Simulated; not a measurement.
# Alloy of PbS and CaS (28 of 32 Pb sites exchanged), 64 atoms, part 2 of 2

unnamed code, PAW. Earlier steps stand in the parts before.

## (3) Single point with HSE06

in.yaml reads:

```yaml
crystal:
  lattice:
    - [11.350708, 0.000000, 0.000000]
    - [0.000000, 11.350708, 0.000000]
    - [0.000000, 0.000000, 11.350708]
  atoms:
    - { symbol: S, position: [0.255412, 0.999923, 0.999874] }
    - { symbol: S, position: [0.249930, 0.994677, 0.499972] }
    - { symbol: S, position: [0.244257, 0.500734, 0.000040] }
    - { symbol: S, position: [0.249378, 0.506237, 0.499692] }
    - { symbol: S, position: [0.744209, 0.000664, 0.000082] }
    - { symbol: S, position: [0.749462, 0.006298, 0.499687] }
    - { symbol: S, position: [0.755578, 0.500000, 0.999866] }
    - { symbol: S, position: [0.749996, 0.494981, 0.499918] }
    - { symbol: S, position: [0.999417, 0.256064, 0.999885] }
    - { symbol: S, position: [0.993860, 0.250767, 0.499958] }
    - { symbol: S, position: [0.999963, 0.744781, 0.999959] }
    - { symbol: S, position: [0.005275, 0.750070, 0.499816] }
    - { symbol: S, position: [0.500101, 0.244630, 0.000049] }
    - { symbol: S, position: [0.505348, 0.250149, 0.499574] }
    - { symbol: S, position: [0.499313, 0.756044, 0.999806] }
    - { symbol: S, position: [0.493859, 0.750750, 0.499986] }
    - { symbol: S, position: [0.999471, 0.000356, 0.256215] }
    - { symbol: S, position: [0.999741, 0.000416, 0.743337] }
    - { symbol: S, position: [0.999582, 0.500342, 0.251246] }
    - { symbol: S, position: [0.999809, 0.500362, 0.748389] }
    - { symbol: S, position: [0.499816, 0.000161, 0.251105] }
    - { symbol: S, position: [0.499832, 0.000271, 0.748510] }
    - { symbol: S, position: [0.499601, 0.500142, 0.256147] }
    - { symbol: S, position: [0.499811, 0.500484, 0.743402] }
    - { symbol: S, position: [0.249701, 0.250446, 0.243524] }
    - { symbol: S, position: [0.249717, 0.250341, 0.756407] }
    - { symbol: S, position: [0.249738, 0.750446, 0.248382] }
    - { symbol: S, position: [0.249653, 0.750349, 0.751086] }
    - { symbol: S, position: [0.749693, 0.250558, 0.248360] }
    - { symbol: S, position: [0.749668, 0.250433, 0.751329] }
    - { symbol: S, position: [0.749803, 0.750531, 0.243457] }
    - { symbol: S, position: [0.749671, 0.750222, 0.756333] }
    - { symbol: Pb, position: [0.999958, 0.000398, 0.000047] }
    - { symbol: Pb, position: [0.499654, 0.500357, 0.999982] }
    - { symbol: Pb, position: [0.249469, 0.250641, 0.499858] }
    - { symbol: Pb, position: [0.749796, 0.750191, 0.500096] }
    - { symbol: Ca, position: [0.999726, 0.000473, 0.499835] }
    - { symbol: Ca, position: [0.999807, 0.500347, 0.999701] }
    - { symbol: Ca, position: [0.999757, 0.500463, 0.499878] }
    - { symbol: Ca, position: [0.499895, 0.000607, 0.999765] }
    - { symbol: Ca, position: [0.499837, 0.000462, 0.499879] }
    - { symbol: Ca, position: [0.499613, 0.500589, 0.499887] }
    - { symbol: Ca, position: [0.249845, 0.250160, 0.999903] }
    - { symbol: Ca, position: [0.249783, 0.750382, 0.999544] }
    - { symbol: Ca, position: [0.249523, 0.750380, 0.499830] }
    - { symbol: Ca, position: [0.749729, 0.250233, 0.999675] }
    - { symbol: Ca, position: [0.749525, 0.250539, 0.499742] }
    - { symbol: Ca, position: [0.749522, 0.750285, 0.999826] }
    - { symbol: Ca, position: [0.250268, 0.999834, 0.250076] }
    - { symbol: Ca, position: [0.250447, 0.999761, 0.749816] }
    - { symbol: Ca, position: [0.248869, 0.501196, 0.249834] }
    - { symbol: Ca, position: [0.249112, 0.500924, 0.749889] }
    - { symbol: Ca, position: [0.748896, 0.001161, 0.249909] }
    - { symbol: Ca, position: [0.749127, 0.001014, 0.749820] }
    - { symbol: Ca, position: [0.750536, 0.499958, 0.249709] }
    - { symbol: Ca, position: [0.750610, 0.499650, 0.749913] }
    - { symbol: Ca, position: [0.999307, 0.250832, 0.249847] }
    - { symbol: Ca, position: [0.999053, 0.250916, 0.749777] }
    - { symbol: Ca, position: [0.000444, 0.749728, 0.249822] }
    - { symbol: Ca, position: [0.000331, 0.750082, 0.749948] }
    - { symbol: Ca, position: [0.500330, 0.249370, 0.249964] }
    - { symbol: Ca, position: [0.500140, 0.249553, 0.749731] }
    - { symbol: Ca, position: [0.499053, 0.750848, 0.249985] }
    - { symbol: Ca, position: [0.498879, 0.751055, 0.749825] }
  symmetry: { detect: false }
kpoints:
  mp_grid: { grid: [1, 1, 1], shift: [0.25, 0.25, 0.25] }
hamiltonian:
  xc: hse06
scf:
  occupations: { method: fermi_dirac, width: 0.01 }
output:
  forces: true
  eigenvalues: true
  populations: true
  eigenstates: { kpoints: [[0.25, 0.25, 0.25]], e_range: [-6.0, 6.0], localisation: true }
  write_density: true
  write_potential: true
  elf: true
  volumetric_format: npy
```

On the command line:

```sh
$ dft run in.yaml --threads 4 --pin off --max-ram 42750MiB --runs-dir r --events-out ev --progress --plain --backend cuda --devices 0, --max-vram 37GiB
```

Log:

```text
Pseudopotentials: kind: paw
Functional definition: HSE06
  parameter a = 0.25
  parameter omega = 0.11/bohr
  exchange = pbe_x - a*pbe_x_sr(omega) + a*exact_x_sr(omega)
  correlation = pbe_c
Crystal: 64 atoms, lattice volume = 1462.409 Å³
Basis set: ecut = 420 eV, 28425 PW (Γ), exchange–correlation on 160×160×160 points (8 copies of the dense FFT grid, shifted against one another)
Bands: 328, of which v1, the nominal top of the filled ones, is band 264 counted from 1 (263 counted from 0)
Symmetry: 1 space group operations
k-points: 1
Non-local potential: S, projectors of the file, l = 0: 2, l = 1: 2, l = 2: 2
Non-local potential: Pb, projectors of the file, l = 0: 2, l = 1: 2, l = 2: 2, l = 3: 2
Non-local potential: Ca, projectors of the file, l = 0: 3, l = 1: 2, l = 2: 2
PAW form: soft (Blöchl's): semilocal exchange-correlation on the pseudo side does not see the compensation charge
PAW frozen core: S, regenerated for the run's functional, and the local potential with it (the file was generated under x = pbe(κ = 0.804, μ = 0.2195149727645171), c = pbe(β = 0.06672455060314922))
PAW frozen core: Pb, regenerated for the run's functional, and the local potential with it (the file was generated under x = pbe(κ = 0.804, μ = 0.2195149727645171), c = pbe(β = 0.06672455060314922))
PAW frozen core: Ca, regenerated for the run's functional, and the local potential with it (the file was generated under x = pbe(κ = 0.804, μ = 0.2195149727645171), c = pbe(β = 0.06672455060314922))
PAW one-centre angular grid: S, 110 points (default); XC on 64 Gauss nodes
PAW one-centre angular grid: Pb, 590 points (default); XC on 64 Gauss nodes
PAW one-centre angular grid: Ca, 110 points (default); XC on 64 Gauss nodes
Initial density: superposition of atomic densities (neutral atoms: chi_scale 0, normalization atom), corrected by the library's trained network
Initial wavefunctions: pseudopotential atomic-orbital guess
Functional: x = pbe(κ = 0.804, μ = 0.2195149727645171), c = pbe(β = 0.06672455060314922), warm-up for x = pbe(κ = 0.804, μ = 0.2195149727645171) + 0.25 (exact − pbe) at short range (hse, ω = 0.20786987370883472 Å⁻¹), c = pbe(β = 0.06672455060314922); HSE06 as pw.x's `hse` composes it (authors' and Libxc's form: `xc: wpbeh`)
SCF iter   1: F=—  HF=-127488.367405 eV  |F-HF|=—  |Δ(HF+E_count)|=         —  Δρ=1.07e-3  dr2=3.57e-2  ethr=1.77e-3  ⟨swp⟩=20.0  Hψ=2078  notcnv=2
preconditioner: auto → none  [insulator: Δε(μ)=2.742 eV  Ē_g=15.316 eV  σ=0.010 eV  W_gap=1.00  n_scr=304 (ndim 8)  ℏωp=21.1 eV  f_vac=0.000  D(μ)=0.00/eV (n_scr^D=0)]
SCF iter   2: F=—  HF=-127488.427073 eV  |F-HF|=—  |Δ(HF+E_count)|=   5.97e-2  Δρ=3.55e-4  dr2=5.17e-3  ethr=6.75e-6  ⟨swp⟩=20.0  Hψ=1597  notcnv=1  defer=18
SCF iter   3: F=—  HF=-127488.426876 eV  |F-HF|=—  |Δ(HF+E_count)|=   1.98e-4  Δρ=1.96e-4  dr2=9.53e-4  ethr=9.80e-7  ⟨swp⟩=20.0  Hψ=1188  notcnv=1  defer=15
SCF iter   4: F=-127488.427172 eV  HF=-127488.427047 eV  |F-HF|=1.25e-4  |Δ(HF+E_count)|=   1.71e-4  Δρ=9.94e-5  dr2=1.22e-4  ethr=1.81e-7  ⟨swp⟩=9.0  Hψ=755  notcnv=0  defer=12
SCF 1 stopped early in 4 iterations: F = -127488.427172 eV  dr2 = 1.22e-4
Initial density: handed on by an earlier stage of this run
Initial wavefunctions: those handed on with the density
Functional: x = pbe(κ = 0.804, μ = 0.2195149727645171) + 0.25 (exact − pbe) at short range (hse, ω = 0.20786987370883472 Å⁻¹), c = pbe(β = 0.06672455060314922); HSE06 as pw.x's `hse` composes it (authors' and Libxc's form: `xc: wpbeh`)
Exchange kernel: α = 0.2500, screened, ω = 0.2079 Å⁻¹, Wigner–Seitz truncation, v(0) = 960.2027 eV·Å³, q-mesh 1×1×1, nearest image of the exchange supercell L = 11.35 Å, pair-density grid 54×54×54, without the augmentation charges, whose exchange is taken in its separable form (sized by the pseudopotential files, 80×80×80 at the most)
Frozen-core exchange: fock
SCF iter   1: F=—  HF=-127548.290430 eV  |F-HF|=—  |Δ(HF+E_count)|=         —  Δρ=4.01e-3  dr2=3.35e-1  ethr=2.30e-7  ⟨swp⟩=17.0  Hψ=2373  notcnv=0
preconditioner: auto → none  [insulator: Δε(μ)=3.681 eV  Ē_g=10.223 eV  σ=0.010 eV  W_gap=1.00  n_scr=304 (ndim 8)  ℏωp=15.8 eV  f_vac=0.000  D(μ)=0.00/eV (n_scr^D=0)]
SCF iter   2: F=—  HF=-127548.153042 eV  |F-HF|=—  |Δ(HF+E_count)|=   1.37e-1  Δρ=1.61e-3  dr2=3.98e-2  ethr=2.30e-7  ⟨swp⟩=10.0  Hψ=1566  notcnv=0
SCF iter   3: F=—  HF=-127548.335877 eV  |F-HF|=—  |Δ(HF+E_count)|=   1.83e-1  Δρ=9.65e-4  dr2=1.87e-2  ethr=2.30e-7  ⟨swp⟩=10.0  Hψ=1446  notcnv=0
SCF iter   4: F=—  HF=-127548.328549 eV  |F-HF|=—  |Δ(HF+E_count)|=   7.33e-3  Δρ=2.36e-4  dr2=9.77e-4  ethr=2.30e-7  ⟨swp⟩=6.0  Hψ=1235  notcnv=0
SCF iter   5: F=—  HF=-127548.333724 eV  |F-HF|=—  |Δ(HF+E_count)|=   5.18e-3  Δρ=1.35e-4  dr2=6.07e-4  ethr=1.05e-7  ⟨swp⟩=9.0  Hψ=1228  notcnv=0  defer=9
SCF iter   6: F=-127548.333452 eV  HF=-127548.333518 eV  |F-HF|=6.59e-5  |Δ(HF+E_count)|=   2.07e-4  Δρ=3.67e-5  dr2=8.26e-5  ethr=1.05e-7  ⟨swp⟩=5.0  Hψ=756  notcnv=0
SCF 2 stopped early in 6 iterations: F = -127548.333452 eV  dr2 = 8.26e-5
  Residual-converged pass: ⟨swp⟩=5.0  Hψ=980  notcnv=0  max |occ|·‖R‖ = 6.2e-6 eV (tolerance 6.7e-6 eV)  dr2=8.85e-5  dr2_onsite=8.52e-7  max |Δocc| = 0.0e0
hybrid outer 1: dexx = +2.204e-1 eV, tail = 2.65e-4 eV
SCF iter   1: F=—  HF=-127548.332232 eV  |F-HF|=—  |Δ(HF+E_count)|=         —  Δρ=1.60e-5  dr2=4.63e-6  ethr=2.51e-7  ⟨swp⟩=10.0  Hψ=966  notcnv=0
preconditioner: auto → none  [insulator: Δε(μ)=3.626 eV  Ē_g=10.145 eV  σ=0.010 eV  W_gap=1.00  n_scr=304 (ndim 8)  ℏωp=15.8 eV  f_vac=0.000  D(μ)=0.00/eV (n_scr^D=0)]
SCF iter   2: F=—  HF=-127548.332238 eV  |F-HF|=—  |Δ(HF+E_count)|=   6.36e-6  Δρ=8.23e-6  dr2=2.53e-6  ethr=6.30e-10  ⟨swp⟩=5.0  Hψ=1057  notcnv=0
SCF iter   3: F=—  HF=-127548.332246 eV  |F-HF|=—  |Δ(HF+E_count)|=   8.20e-6  Δρ=6.90e-6  dr2=2.50e-6  ethr=3.01e-10  ⟨swp⟩=11.0  Hψ=1148  notcnv=0  defer=10
SCF iter   4: F=—  HF=-127548.332246 eV  |F-HF|=—  |Δ(HF+E_count)|=   6.45e-7  Δρ=2.15e-6  dr2=3.66e-7  ethr=3.01e-10  ⟨swp⟩=4.0  Hψ=797  notcnv=0
SCF iter   5: F=—  HF=-127548.332245 eV  |F-HF|=—  |Δ(HF+E_count)|=   9.37e-8  Δρ=8.91e-7  dr2=4.16e-8  ethr=6.25e-11  ⟨swp⟩=4.0  Hψ=738  notcnv=0
iter 6 solved again at ethr=1.00e-12 eV; its pass at ethr=6.57e-12 eV (dr2=1.36e-9 eV) is discarded
SCF iter   6: F=-127548.332245 eV  HF=-127548.332245 eV  |F-HF|=1.19e-9  |Δ(HF+E_count)|=   4.58e-9  Δρ=1.91e-7  dr2=8.71e-9  ethr=4.78e-12 (applied; sched 1.00e-12)  ⟨swp⟩=2.0  Hψ=1402  notcnv=0
SCF 3 converged in 6 iterations: F = -127548.332245 eV  dr2 = 8.71e-9
  Residual-converged pass: ⟨swp⟩=3.0  Hψ=595  notcnv=0  max |occ|·‖R‖ = 2.2e-6 eV (tolerance 2.5e-6 eV)  dr2=8.87e-9  dr2_onsite=2.85e-11  max |Δocc| = 0.0e0
[... from here the SCF cycle lines were not kept, up to the last twenty ...]
hybrid outer 2: dexx = +9.319e-6 eV, tail = 3.18e-8 eV, Δε = 4.36e-3 eV (about 5.71e-5 eV left of the loop's levels), ΔF = 2.35e-3 eV/Å (tail 4.56e-4)
NSCF: frozen V_eff on 1 k-points
hybrid SCF converged: 2 outer / 12 inner (+4 warm-up), last move |dexx| = 9.32e-6 eV, tail = 3.18e-8 eV
Stability not checked: this state was not tested for a lower state beside it, because the functional holds exact exchange (a hybrid, or Hartree-Fock), whose exchange loop this test does not read (fock_operator; see scf.lower_state_search)
Free energy (F): -127548.332246 eV
Harris-Foulkes:  -127548.332246 eV  (|F-HF|=1.19e-9)
Internal energy: -127548.332246 eV  (E = F + TS)
E sigma→0 (E₀):  -127548.332246 eV
Fermi energy:    8.022051 eV
--- Per-component energies (eV) ---
  E_band       = -4743.826549
  E_kinetic    = 12415.049440
  E_local      = -27623.271508  (includes V_loc(G=0)·N_el)
  E_nonlocal   = 4068.891501
  E_hartree    = 9384.753399
  E_xc         = -6318.132223
  E_vxc        = -6535.467207  (∫ρ·V_xc dr)
  E_exx        = -1297.345480  (= α·E_x^exact, valence–valence)
  E_paw        = -85197.895273  (= ΣΔE_a)
  E_vpaw       = -3243.844538  (= ΣTr[D̂ρ^β])
  E_aug_tail   = 0.000078  (compensation charges beyond the density's cutoff)
  E_ewald      = -32974.456367
  E_core_change = -5.925815  (= ΣΔE_core)
  E_smearing   = -0.000000  (= −TS)
  E_closure    = 0.000004  (closes the sum)
  Σ components = -127548.332246   (vs F -127548.332246, Δ=0.00e0)
--- Forces (eV/Å), atoms counted from 1 ---
  atom   1  S     -0.00630605     0.00176888    -0.00926391
  atom   2  S      0.01342337     0.02534599     0.00457098
[... 1 atom left out ...]
  atom   4  S     -0.00935702    -0.02574927     0.00139931
[... 1 atom left out ...]
  atom   6  S     -0.01051025    -0.02205669     0.00552100
  atom   7  S     -0.02074940    -0.00470163    -0.01371337
[... 2 atoms left out ...]
  atom  10  S      0.02279158     0.00706411     0.00283244
[... 3 atoms left out ...]
  atom  14  S     -0.02383337    -0.00910987     0.01042346
[... 3 atoms left out ...]
  atom  18  S      0.00844541     0.00862670     0.02216751
[... 7 atoms left out ...]
  atom  26  S     -0.00779306    -0.00696517    -0.02283986
[... 38 atoms left out ...]
  max |Σ_I F_I| component: 2.84e-4 eV/Å
--- Band table (eV) ---
  k-point 0: bands = [... 252 lower levels ..., "5.0646", "5.1278", "5.1850", "5.2172", "5.2469", "5.2497", "5.5199", "5.5334", "5.9232", "6.0803", "6.1437", "6.2109", "9.8360", "9.8518", "9.8575", "10.1951", "10.2102", "10.2408", "10.5206", "10.6911", "10.7092", "10.7303", "10.7591", "10.7998", ... 52 higher levels ...]
--- Löwdin populations: 64 sites ---
  site symbol       q [e]
     0      S      7.1839
     1      S      7.1851
[... 62 atoms left out ...]
  spilling = 0.013339 (of n_electrons = 528.000000)
```

Wall time 38 s (1 × NVIDIA H100 80GB HBM3 with 4 threads of AMD EPYC 7R13, shared host); peak host memory 3.7 GiB.

At the single k point (¼, ¼, ¼) the filled levels end at 6.211 eV and the empty ones begin at 9.836 eV, a spacing of 3.63 eV.

The states next to the gap (eigenstates.tsv), from the top filled level:

```
level (eV)  spin  filling  atoms sharing it  main element  its share  largest atom
     -0.29  both     2.00              36.9             S       0.66             –
     -0.13  both     2.00              38.8             S       0.70             –
     -0.07  both     2.00              34.4             S       0.68             –
      0.00  both     2.00              34.8             S       0.68             –
      3.63  both     0.00              57.8            Ca       0.57             –
      3.64  both     0.00              58.6            Ca       0.58             –
      3.65  both     0.00              59.6            Ca       0.56             –
      3.98  both     0.00              51.5            Ca       0.59             –
```

Forces by HSE06 reach 0.03 eV/Å at most on these atoms (on S2).

Density in a lattice plane of the grid's cell (edges 11.35 and 11.35 Å, at 0.000 of the third edge), which holds S and Pb and Ca.

Ten even steps from ' ' (0.04 e/Å³) to '@' (10.31 e/Å³):
```
--..        ..        ..--..        ..        ..
                                                
                                                
          ..::..        ..        ..::..        
          --**--                  --**--        
          ..::..        ..        ..::..        
                                                
                                                
::..        ..        ..::..        ..        ..
**--          ..      ==**--          ..      ==
--..        ..        ..::..        ..        ..
                                                
                                                
          ..::..        ..        ..::..        
          --**--                  --**--        
          ..::..        ..        ..::..        
                                                
                                                
--..        ..        ..::..        ..        ..
@@==      ..          ==**--          ..      ==
```
Columns run along the first of these edges and rows up along the second, over one cell in 24 and 20 even steps from the bottom left corner. Atoms in the plane (fractional): S at (0.26, 1.00), S at (0.25, 0.50), S at (0.74, 0.00), S at (0.75, 0.50), S at (1.00, 0.26), S at (1.00, 0.74), S at (0.50, 0.25), S at (0.50, 0.75), Pb at (1.00, 0.00), Ca at (1.00, 0.50), Ca at (0.50, 1.00), Ca at (0.50, 0.50), Ca at (0.25, 0.25), Ca at (0.25, 0.75), Ca at (0.75, 0.25), Ca at (0.75, 0.75).

ELF in the same plane.

Ten even steps from ' ' (0.01) to '@' (0.87):
```
::==--::%%@@%%@@@@--..@@@@@@..--@@@@%%@@%%::--==
--::....++%%@@%%**..    ..    ..**%%@@%%==....::
**++--      ..    ..++%%%%%%++..    ..      --++
%%@@@@--::@@@@@@::--@@@@%%@@@@--::@@@@@@::--@@@@
  **@@--++@@%%@@++--@@**  **@@--++@@%%@@==--@@**
**@@@@--::@@@@@@::--@@@@##@@@@--::@@@@@@..--@@@@
@@%%**..    ..    ..**%%@@%%**..    ..    ..**%%
..    ..**%%@@%%**..    ..    ..**%%@@%%**..    
@@@@..--@@@@%%@@@@--..@@@@@@..--@@@@%%@@@@--..@@
%%@@==--@@**  **@@--++@@%%@@==--@@**  ##@@--++@@
@@@@..--@@@@%%@@@@--..@@@@@@..--@@@@%%@@@@--..@@
..    ..**%%@@%%**..    ..    ..**%%@@%%**..    
@@%%**..    ..    ..**%%@@%%**..    ..    ..**%%
**@@@@--::@@@@@@::--@@@@##@@@@--::@@@@@@..--@@@@
  **@@--++@@%%@@++--@@**  **@@--++@@%%@@==--@@**
%%@@@@--::@@@@@@::--@@@@%%@@@@--::@@@@@@::--@@@@
**++--      ..    ..**%%%%%%++..    ..      --++
--::....++%%@@%%**..    ..    ..**%%@@%%++....::
::==--::%%@@%%@@@@--..@@@@@@..--@@@@%%@@%%::--==
  ..==::%%##  ==@@====@@%%@@====@@==  ##%%::==..
```
Columns run along the first of these edges and rows up along the second, over one cell in 24 and 20 even steps from the bottom left corner. Atoms in the plane (fractional): S at (0.26, 1.00), S at (0.25, 0.50), S at (0.74, 0.00), S at (0.75, 0.50), S at (1.00, 0.26), S at (1.00, 0.74), S at (0.50, 0.25), S at (0.50, 0.75), Pb at (1.00, 0.00), Ca at (1.00, 0.50), Ca at (0.50, 1.00), Ca at (0.50, 0.50), Ca at (0.25, 0.25), Ca at (0.25, 0.75), Ca at (0.75, 0.25), Ca at (0.75, 0.75).

Both are smooth fields of the valence electrons: close to the nuclei they are not physical.

The highest ELF values outside the cores: 0.88 in the shell around S, 0.9 Å from S.

## (4) Summary of results

What follows sums up all 2 parts. Changes of volume or cell count from the first structure of part 1.

```
             level         time  top filled to lowest empty (eV)
PBEsol, relaxation  9.8 s (GPU)                             2.66
             HSE06   38 s (GPU)                             3.63
```

```
     quantity                                                                         value
   relaxation                                              4 recorded steps, 0.60 eV gained
largest shift                                                 0.11 Å (S26 and others alike)
 relaxed cell  a = 11.351 Å, b = 11.351 Å, c = 11.351 Å, α = 90.00°, β = 90.00°, γ = 90.00°
   mean bonds                                                      Ca–S 2.828, Pb–S 2.905 Å
```

**What this shows.** The relaxation lowers the energy by 0.60 eV; the largest shift is 0.11 Å (S26 and others alike), while the volume changes by +0.5 %. The mean lengths of the listed bonds run from Ca–S 2.83 Å to Pb–S 2.91 Å. At the same k points, PBEsol gives a spacing 0.97 eV smaller than the 3.63 eV of HSE06. No spin–orbit coupling is included; with elements this heavy it would shift the edges. With one k point the spacing samples only the states that fold onto it, so it can exceed the gap over the zone.
